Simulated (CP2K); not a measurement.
# HI (hydrogen iodide): GFN1-xTB

What is the vertical electron affinity of HI (hydrogen iodide) at GFN1-xTB? 

The calculation is run with CP2K 2026.2.

10 further runs of the same task are left out: 8 that didn't finish, 2 set aside as unsound or not needed.

## Step 1: Starting point

HI has 2 atoms, charge 0, and is taken as a singlet. SMILES: `I`. Geometry: relaxed at PBE0-D4/def2-TZVP.

Bond lengths: I1–H2 1.610 Å.

## Step 2: The energy at GFN1-xTB

molecule.pdb reads:

```
HETATM    1 I    MOL A   1      -0.684   0.246  -0.346  1.00  0.00           I
HETATM    2 H    MOL A   1       0.684  -0.246   0.346  1.00  0.00           H
END
```

run.inp reads:

```
&FORCE_EVAL
 METHOD QS
 &DFT
  &QS
   METHOD XTB
   EPS_DEFAULT 1.0E-10
   &XTB
    GFN_TYPE 1
    CHECK_ATOMIC_CHARGES F
   &END XTB
  &END QS
  # no periodic images
  &POISSON
   PERIODIC NONE
   POISSON_SOLVER ANALYTIC
  &END POISSON
  &SCF
   SCF_GUESS ATOMIC
   EPS_SCF 1.0E-07
   MAX_SCF 50
   &OT
    MINIMIZER DIIS
    PRECONDITIONER FULL_SINGLE_INVERSE
   &END OT
   &OUTER_SCF
    EPS_SCF 1.0E-07
    MAX_SCF 5
   &END OUTER_SCF
  &END SCF
  &PRINT
   &MOMENTS
    PERIODIC F
    REFERENCE COM
    MAX_MOMENT 1
   &END MOMENTS
   &MO_CUBES
    NLUMO 5
    NHOMO -1
    WRITE_CUBE F
   &END MO_CUBES
   &HIRSHFELD OFF
   &END HIRSHFELD
  &END PRINT
 &END DFT
 &SUBSYS
  &CELL
   ABC 11.4 10.5 10.7
   PERIODIC NONE
  &END CELL
  &TOPOLOGY
   COORD_FILE_NAME molecule.pdb
   COORD_FILE_FORMAT PDB
   CONN_FILE_FORMAT OFF
   &CENTER_COORDINATES
   &END CENTER_COORDINATES
  &END TOPOLOGY
 &END SUBSYS
&END FORCE_EVAL

&GLOBAL
 PROJECT run
 RUN_TYPE ENERGY
 PRINT_LEVEL MEDIUM
&END GLOBAL
```

Launch:

```sh
OMP_NUM_THREADS=1 cp2k.psmp -i run.inp -o run.out
```

Output:

```text
CP2K| version string:                                       CP2K version 2026.2
[...]
 GLOBAL| Method name                                                        CP2K
[...]
 GLOBAL| Run type                                                         ENERGY
[...]
                             - Atoms:                                          2
[...]
                             - Spherical basis functions:                     11
[...]
 Number of electrons:                                                          8
[...]
     1 OT DIIS     0.80E-01    0.0     0.03673262        -4.4911204970 -4.49E+00
[...]
     9 OT DIIS     0.80E-01    0.0     0.00000005        -4.4942088919 -1.42E-12
  *** SCF run converged in     9 steps ***
[...]
 TB_DIPOLE| Moment [Debye]          0.49567869      -0.17827041       0.25073805
 TB_DIPOLE| Derivative [a.u.]       0.00000000       0.00000000       0.00000000
[...]
 ENERGY| Total FORCE_EVAL ( QS ) energy [hartree]             -4.494208891921650
[...]
```

It took 0.33 s on 1 thread of Arm Neoverse V2, shared host.

## Step 3: The doublet anion

molecule.pdb is that of step 2.

job.inp reads:

```
&GLOBAL
 PROJECT_NAME job
 RUN_TYPE ENERGY
 PRINT_LEVEL MEDIUM
&END GLOBAL

&FORCE_EVAL
 METHOD QUICKSTEP
 &DFT
  CHARGE -1
  MULTIPLICITY 2
  UKS T
  # Quickstep
  &QS
   METHOD XTB
   EPS_DEFAULT 1.0E-10
   &XTB
    GFN_TYPE 1
    CHECK_ATOMIC_CHARGES F
   &END XTB
  &END QS
  # cluster boundary conditions
  &POISSON
   PERIODIC NONE
   POISSON_SOLVER ANALYTIC
  &END POISSON
  # self-consistent field
  &SCF
   SCF_GUESS ATOMIC
   EPS_SCF 1.0E-07
   MAX_SCF 50
   &OT ON
    MINIMIZER DIIS
    PRECONDITIONER FULL_SINGLE_INVERSE
   &END OT
   &OUTER_SCF
    EPS_SCF 1.0E-07
    MAX_SCF 5
   &END OUTER_SCF
  &END SCF
  &PRINT
   &MOMENTS
    PERIODIC F
    REFERENCE COM
    MAX_MOMENT 1
   &END MOMENTS
   &MO_CUBES
    NLUMO 5
    NHOMO -1
    WRITE_CUBE F
   &END MO_CUBES
   &HIRSHFELD OFF
   &END HIRSHFELD
  &END PRINT
 &END DFT
 # structure
 &SUBSYS
  &CELL
   ABC [angstrom] 11.4 10.5 10.7
   PERIODIC NONE
  &END CELL
  &TOPOLOGY
   COORD_FILE_NAME molecule.pdb
   COORD_FILE_FORMAT PDB
   CONN_FILE_FORMAT OFF
   &CENTER_COORDINATES
   &END CENTER_COORDINATES
  &END TOPOLOGY
 &END SUBSYS
&END FORCE_EVAL
```

Launch:

```sh
OMP_NUM_THREADS=1 cp2k.psmp -i job.inp -o job.out
```

Output:

```text
CP2K| version string:                                       CP2K version 2026.2
[...]
 GLOBAL| Method name                                                        CP2K
[...]
 GLOBAL| Run type                                                         ENERGY
[...]
                             - Atoms:                                          2
[...]
                             - Spherical basis functions:                     11
[...]
 Number of electrons:                                                          5
[...]
     1 OT DIIS     0.80E-01    0.0     0.05543872        -4.4582404446 -4.46E+00
[...]
    20 OT DIIS     0.80E-01    0.0     0.00000003        -4.4848142957 -2.58E-13
  *** SCF run converged in    20 steps ***
[...]
 TB_DIPOLE| Moment [Debye]         -2.00532814       0.72121451      -1.01439114
 TB_DIPOLE| Derivative [a.u.]       0.00000000       0.00000000       0.00000000
[...]
 ENERGY| Total FORCE_EVAL ( QS ) energy [hartree]             -4.484814295748466
[...]
```

Wall time 0.47 s (1 thread of Arm Neoverse V2, shared host).

## Step 4: What came out

Level: GFN1-xTB.

```
                                             quantity         value
                             singlet HI: total energy   -4.49421 Eh
singlet HI: dipole moment (from atomic charges alone)        0.58 D
                              singlet HI: HOMO energy     -11.10 eV
                        singlet HI: dispersion energy  -0.43 kJ/mol
                          doublet anion: total energy   -4.48481 Eh
    doublet anion: HOMO energy (highest over α and β)       5.71 eV
                     doublet anion: dispersion energy  -0.43 kJ/mol
    vertical electron affinity (to the doublet anion)     -0.256 eV
```

The anion lies 0.26 eV (5.9 kcal/mol) above the neutral: the electron isn't bound at this level. The dipole (singlet HI) comes from point charges on the atoms alone, without atomic dipoles, so it is partial. The HOMO (doublet anion) lies at positive energy, 5.71 eV: the electron is unbound at this level or held by a compact basis; values depend on the basis.
